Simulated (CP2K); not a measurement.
# One shape, several levels: C2H7ClPSi+ (SMILES [PH3+][SiH2]/C=C/Cl)

Wanted: a comparison of 3 runs (MNDO, GFN2-xTB, PM6) of C2H7ClPSi+. 

Program for the calculation: CP2K 2026.2.

3 further runs of the same task are left out: 2 that didn't finish, 1 set aside as unsound or not needed.

## 1. Starting point

C2H7ClPSi+ has 12 atoms, charge +1, and is taken as a singlet. SMILES: `[PH3+][SiH2]/C=C/Cl`. The shape is that of a GFN2-xTB optimisation. This is one conformer, not always the lowest.

Bond lengths: P1–Si2 2.396 Å, Si2–C3 1.866 Å, C3–C4 1.339 Å, C4–Cl5 1.697 Å, P1–H6 1.379 Å, P1–H7 1.377 Å, P1–H8 1.377 Å, Si2–H9 1.460 Å, Si2–H10 1.462 Å, C3–H11 1.083 Å, C4–H12 1.083 Å. Some angles: P1–Si2–C3 103.1°, Si2–C3–C4 124.4°, C3–C4–Cl5 123.5°, P1–Si2–H9 98.9°, P1–Si2–H10 98.1°, C3–Si2–H9 114.9°, C3–Si2–H10 119.2°, Si2–P1–H6 119.7°, Si2–P1–H7 118.3°, Si2–P1–H8 117.4°.

## 2. Energy and forces at MNDO (run 1)

Input file run.inp:

```
&GLOBAL
    PROJECT_NAME run
    RUN_TYPE ENERGY_FORCE
    PRINT_LEVEL MEDIUM
&END GLOBAL

&FORCE_EVAL
    METHOD QUICKSTEP
    &DFT
        CHARGE 1
        MULTIPLICITY 1
        &QS
            METHOD MNDO
            EPS_DEFAULT 1.0E-08
            &SE
                &COULOMB
                    CUTOFF [angstrom] 50
                    RC_RANGE [angstrom] 0
                &END COULOMB
                &EXCHANGE
                    CUTOFF [angstrom] 50
                    RC_RANGE [angstrom] 0
                &END EXCHANGE
            &END SE
        &END QS
        &POISSON
            PERIODIC NONE
            POISSON_SOLVER ANALYTIC
        &END POISSON
        &SCF
            SCF_GUESS ATOMIC
            EPS_SCF 1.0E-07
            MAX_SCF 100
            ADDED_MOS 6
            EPS_DIIS 0.5
            &DIAGONALIZATION
                ALGORITHM STANDARD
            &END DIAGONALIZATION
            &MIXING
                METHOD DIRECT_P_MIXING
                ALPHA 0.4
            &END MIXING
            &SMEAR ON
                METHOD FERMI_DIRAC
                ELECTRONIC_TEMPERATURE [K] 300
            &END SMEAR
        &END SCF
        &PRINT
            &MOMENTS
                PERIODIC F
                REFERENCE COM
                MAX_MOMENT 1
            &END MOMENTS
            &MO ON
                ENERGIES T
                OCCUPATION_NUMBERS T
                NDIGITS 6
                &EACH
                    QS_SCF 0
                &END EACH
                ADD_LAST NUMERIC
            &END MO
            &HIRSHFELD OFF
            &END HIRSHFELD
        &END PRINT
    &END DFT
    &SUBSYS
        &CELL
            ABC [angstrom] 20.1 20.3 21.3
            PERIODIC NONE
        &END CELL
        &COORD
            P      9.122025    11.336120    11.894660
            Si    11.254965    10.248190    11.975930
            C     11.167255     9.037940    10.557750
            C     11.036985     9.387970     9.271420
            Cl    10.992775     8.268410     7.997130
            H      8.819005    12.316210    12.816560
            H      8.771635    12.002240    10.741100
            H      8.002035    10.547550    12.037400
            H     11.153005     9.648200    13.302870
            H     12.097965    11.436350    11.850160
            H     11.269375     7.983790    10.785170
            H     10.948745    10.419360     8.954180
        &END COORD
    &END SUBSYS
    &PRINT
        &FORCES ON
        &END FORCES
    &END PRINT
&END FORCE_EVAL
```

On the command line:

```
OMP_NUM_THREADS=1 cp2k.psmp -i run.inp -o run.out
```

Standard output:

```text
CP2K| version string:                                       CP2K version 2026.2
[...]
 GLOBAL| Method name                                                        CP2K
[...]
 GLOBAL| Run type                                                   ENERGY_FORCE
[...]
                             - Atoms:                                         12
[...]
                             - Spherical basis functions:                     27
[...]
 Number of electrons:                                                         30
[...]
     1 P_Mix/Diag. 0.40E+00    0.0     0.95040254       -28.1004343139 -2.81E+01
[...]
    20 DIIS/Diag.  0.46E-07    0.0     0.00000007       -34.7468111899  0.00E+00
  *** SCF run converged in    20 steps ***
  Core-core repulsion energy [eV]:                           1982.26629553035764
  Core Hamiltonian energy [eV]:                             -1461.60835468240316
  Two-electron integral energy [eV]:                        -2932.33351585502351
  Electronic energy [eV]:                                   -2927.77511260991514
  Electronic entropic energy:                                  -0.00000000000000
  Fermi energy:                                                -0.23864540507877
  Total energy [eV]:                                         -945.50881707955750
  Atomic reference energy [eV]:                               953.13305529932427
  Heat of formation [kcal/mol]:                               175.81912407883996
[...]
 SE_DIPOLE| Moment [Debye]          2.06952031      -5.26470508      -6.61577107
 SE_DIPOLE| Derivative [a.u.]       0.00000000       0.00000000       0.00000000
 ENERGY| Total FORCE_EVAL ( QS ) energy [hartree]            -34.746811189896427
[...]
```

Wall time 0.2 s (1 thread of Arm Neoverse V2, shared host).

## 3. Energy and gradient at GFN2-xTB (run 2)

Input file calc.inp:

```
&FORCE_EVAL
  METHOD QUICKSTEP
  &DFT
    CHARGE 1
    &QS
      METHOD XTB
      EPS_DEFAULT 1.0E-10
      &XTB
        GFN_TYPE TBLITE
        &TBLITE
          METHOD GFN2
        &END TBLITE
        CHECK_ATOMIC_CHARGES F
      &END XTB
    &END QS
    &POISSON
      PERIODIC NONE
      POISSON_SOLVER ANALYTIC
    &END POISSON
    &SCF
      SCF_GUESS ATOMIC
      EPS_SCF 1.0E-08
      MAX_SCF 69
      ADDED_MOS 2
      &DIAGONALIZATION
        ALGORITHM STANDARD
      &END DIAGONALIZATION
      &MIXING
        METHOD DIRECT_P_MIXING
        ALPHA 0.8
      &END MIXING
    &END SCF
    &PRINT
      &MOMENTS
        PERIODIC F
        REFERENCE COM
        MAX_MOMENT 1
      &END MOMENTS
      &MO ON
        ENERGIES T
        OCCUPATION_NUMBERS T
        NDIGITS 6
        &EACH
          QS_SCF 0
        &END EACH
        ADD_LAST NUMERIC
      &END MO
      &HIRSHFELD OFF
      &END HIRSHFELD
    &END PRINT
  &END DFT
  &SUBSYS
    ! vacuum box
    &CELL
      ABC 14.1 14.3 15.3
      PERIODIC NONE
    &END CELL
    &COORD
      P     -1.264290     1.116760     0.879300
      Si     0.868650     0.028830     0.960570
      C      0.780940    -1.181420    -0.457610
      C      0.650670    -0.831390    -1.743940
      Cl     0.606460    -1.950950    -3.018230
      H     -1.567310     2.096850     1.801200
      H     -1.614680     1.782880    -0.274260
      H     -2.384280     0.328190     1.022040
      H      0.766690    -0.571160     2.287510
      H      1.711650     1.216990     0.834800
      H      0.883060    -2.235570    -0.230190
      H      0.562430     0.200000    -2.061180
    &END COORD
    &TOPOLOGY
      &CENTER_COORDINATES
      &END CENTER_COORDINATES
    &END TOPOLOGY
  &END SUBSYS
  &PRINT
    &FORCES ON
    &END FORCES
  &END PRINT
&END FORCE_EVAL

&GLOBAL
  PROJECT_NAME calc
  RUN_TYPE ENERGY_FORCE
  PRINT_LEVEL MEDIUM
&END GLOBAL
```

On the command line:

```
OMP_NUM_THREADS=1 cp2k.psmp -i calc.inp > calc.out 2>&1
```

Standard output:

```text
CP2K| version string:                                       CP2K version 2026.2
[...]
 GLOBAL| Method name                                                        CP2K
[...]
 GLOBAL| Run type                                                   ENERGY_FORCE
[...]
                             - Atoms:                                         12
[...]
                             - Spherical basis functions:                     42
[...]
 Number of electrons:                                                         30
[...]
  *** SCF run converged in    30 steps ***
[...]
  Fermi energy:                                                -0.46182831666723
[...]
 TB_DIPOLE| Moment [Debye]         -1.57748742       4.66619527       6.52179793
 TB_DIPOLE| Derivative [a.u.]       0.00000000       0.00000000       0.00000000
[...]
 ENERGY| Total FORCE_EVAL ( QS ) energy [hartree]            -16.182448971395583
 FORCES| Atomic forces [hartree/bohr]
 FORCES|   Atom     x               y               z               |f|
 FORCES|      1  3.81226131E-04 -1.74451206E-05  1.65590940E-04   4.16002469E-04
 FORCES|      2 -1.00715650E-04 -5.55560726E-05 -4.74706615E-04   4.88442924E-04
 FORCES|      3 -1.07803617E-05  2.80170437E-04  2.47438087E-05   2.81467486E-04
 FORCES|      4 -3.57212006E-05  6.09163042E-05  1.91659873E-04   2.04255495E-04
 FORCES|      5  2.11393206E-06 -9.93307982E-05 -1.07267989E-04   1.46210457E-04
 FORCES|      6 -8.93419857E-05 -6.97852097E-05 -1.23383779E-04   1.67557521E-04
 FORCES|      7 -3.27624593E-05  1.00236541E-04 -5.27813527E-05   1.17926308E-04
 FORCES|      8 -1.59220639E-04 -9.62995936E-05  4.89138653E-05   1.92399038E-04
 FORCES|      9 -1.84276255E-05 -1.01984286E-04  3.01640703E-04   3.18947466E-04
 FORCES|     10  6.09292231E-05  1.08045100E-04  2.43161873E-05   1.26401704E-04
 FORCES|     11 -4.27584648E-05 -1.31241219E-04  5.19309630E-05   1.47476672E-04
 FORCES|     12  4.54591004E-05  2.22739182E-05 -5.06566044E-05   7.16152834E-05
 FORCES| Sum     5.65682483E-17  1.04625510E-17  2.34458720E-18
[...]
```

Run time: 0.24 s. Hardware: 1 thread of Arm Neoverse V2, shared host.

## 4. Energy and forces at PM6 (run 3)

Input file molecule.xyz:

```xyz
12

P     -1.264290     1.116760     0.879300
Si     0.868650     0.028830     0.960570
C      0.780940    -1.181420    -0.457610
C      0.650670    -0.831390    -1.743940
Cl     0.606460    -1.950950    -3.018230
H     -1.567310     2.096850     1.801200
H     -1.614680     1.782880    -0.274260
H     -2.384280     0.328190     1.022040
H      0.766690    -0.571160     2.287510
H      1.711650     1.216990     0.834800
H      0.883060    -2.235570    -0.230190
H      0.562430     0.200000    -2.061180
```

Input file calc.inp:

```
&GLOBAL
    PROJECT_NAME calc
    RUN_TYPE ENERGY_FORCE
    PRINT_LEVEL MEDIUM
&END GLOBAL

&FORCE_EVAL
    METHOD QS
    &DFT
        CHARGE 1
        ! Quickstep
        &QS
            METHOD PM6
            EPS_DEFAULT 1.0E-10
            &SE
                &COULOMB
                    CUTOFF [angstrom] 50
                    RC_RANGE [angstrom] 0
                &END COULOMB
                &EXCHANGE
                    CUTOFF [angstrom] 50
                    RC_RANGE [angstrom] 0
                &END EXCHANGE
            &END SE
        &END QS
        ! cluster boundary conditions
        &POISSON
            PERIODIC NONE
            POISSON_SOLVER ANALYTIC
        &END POISSON
        ! self-consistent field
        &SCF
            SCF_GUESS ATOMIC
            EPS_SCF 1.0E-07
            MAX_SCF 80
            ADDED_MOS 4
            &DIAGONALIZATION
                ALGORITHM STANDARD
            &END DIAGONALIZATION
            &MIXING
                METHOD DIRECT_P_MIXING
                ALPHA 0.4
            &END MIXING
        &END SCF
        ! extra output
        &PRINT
            &MOMENTS
                PERIODIC F
                REFERENCE COM
                MAX_MOMENT 1
            &END MOMENTS
            &MO ON
                ENERGIES T
                OCCUPATION_NUMBERS T
                NDIGITS 6
                &EACH
                    QS_SCF 0
                &END EACH
                ADD_LAST NUMERIC
            &END MO
            &HIRSHFELD OFF
            &END HIRSHFELD
        &END PRINT
    &END DFT
    &SUBSYS
        ! box in angstrom
        &CELL
            ABC 14.1 14.3 15.3
            PERIODIC NONE
        &END CELL
        &TOPOLOGY
            COORD_FILE_NAME molecule.xyz
            COORD_FILE_FORMAT XYZ
            &CENTER_COORDINATES
            &END CENTER_COORDINATES
        &END TOPOLOGY
    &END SUBSYS
    ! extra output
    &PRINT
        &FORCES ON
        &END FORCES
    &END PRINT
&END FORCE_EVAL
```

On the command line:

```
OMP_NUM_THREADS=1 cp2k.psmp -i calc.inp -o calc.out
```

Standard output:

```text
CP2K| version string:                                       CP2K version 2026.2
[...]
 GLOBAL| Method name                                                        CP2K
[...]
 GLOBAL| Run type                                                   ENERGY_FORCE
[...]
                             - Atoms:                                         12
[...]
                             - Spherical basis functions:                     42
[...]
 Number of electrons:                                                         30
[...]
     1 P_Mix/Diag. 0.40E+00    0.0     0.92252458       -23.6049019333 -2.36E+01
[...]
    18 DIIS/Diag.  0.49E-07    0.0     0.00000008       -29.6503945631 -1.42E-13
  *** SCF run converged in    18 steps ***
  Core-core repulsion energy [eV]:                           1930.13992651576882
  Core Hamiltonian energy [eV]:                             -1242.53592595569899
  Two-electron integral energy [eV]:                        -2988.86453702736617
  Electronic energy [eV]:                                   -2736.96819446938161
  Total energy [eV]:                                         -806.82826795361291
  Atomic reference energy [eV]:                               810.00830479932415
  Heat of formation [kcal/mol]:                                73.33339759791438
[...]
 ENERGY| Total FORCE_EVAL ( QS ) energy [hartree]            -29.650394563054064
 FORCES| Atomic forces [hartree/bohr]
 FORCES|   Atom     x               y               z               |f|
 FORCES|      1  1.30827247E-01 -6.80431374E-02  4.18887211E-03   1.47523502E-01
 FORCES|      2 -9.94598853E-02  3.40312911E-02 -1.77471688E-02   1.06608440E-01
 FORCES|      3 -1.43625619E-03  2.25917716E-02  2.45487011E-03   2.27700980E-02
 FORCES|      4  1.05335764E-03  1.80388073E-03  1.10311601E-02   1.12272009E-02
 FORCES|      5  1.77735904E-04 -3.67950170E-03 -2.14087369E-03   4.26071155E-03
 FORCES|      6  3.26758717E-04  3.28146887E-02  3.69957749E-02   4.94529870E-02
 FORCES|      7 -3.34213830E-03  2.17308806E-02 -4.52982954E-02   5.03521263E-02
 FORCES|      8 -3.46632329E-02 -3.66885641E-02  6.38509634E-03   5.08759266E-02
 FORCES|      9  1.52918021E-03 -2.06806055E-03  5.21118393E-03   5.81134275E-03
 FORCES|     10  4.28782302E-03  2.13394585E-03 -1.24953774E-03   4.94979754E-03
 FORCES|     11  1.02159982E-03 -1.10323775E-02  7.47243923E-03   1.33639203E-02
 FORCES|     12 -3.22189705E-04  6.40518284E-03 -7.30352112E-03   9.71964989E-03
 FORCES| Sum     2.49800181E-16  6.10622664E-16  3.33066907E-16
[...]
```

Wall time 0.2 s (1 thread of Arm Neoverse V2, shared host).

## 5. Overview of the runs

```csv
run,level,SCF convergence threshold,iteration cap,energy (Eh),HOMO energy (eV),LUMO energy (eV),HOMO–LUMO gap (eV),wall time
1,MNDO,1e-07,100,-34.746811,-14.34,-5.60,8.75,0.2 s
2,GFN2-xTB,1e-08,69,-16.182449,-14.88,-11.67,3.21,0.24 s
3,PM6,1e-07,80,-29.650395,-13.65,-4.35,9.30,0.2 s
```

## 6. Results

| quantity | value |
| --- | --- |
| run 3: total energy | -29.65039 Eh |
| run 3: HOMO energy | -13.65 eV |
| run 3: LUMO energy | -4.35 eV |
| run 3: HOMO–LUMO gap | 9.30 eV |
| run 3: heat of formation at this unrelaxed shape | 73.3 kcal/mol |
| run 3: largest force on an atom | 7.586 eV/Å |

**Reading.** The HOMO–LUMO gap runs from 3.21 eV (GFN2-xTB) to 9.30 eV (PM6). Force-field and semi-empirical energies have zeros of their own, so their totals don't compare. All runs together took 0.64 s, the longest 0.24 s.
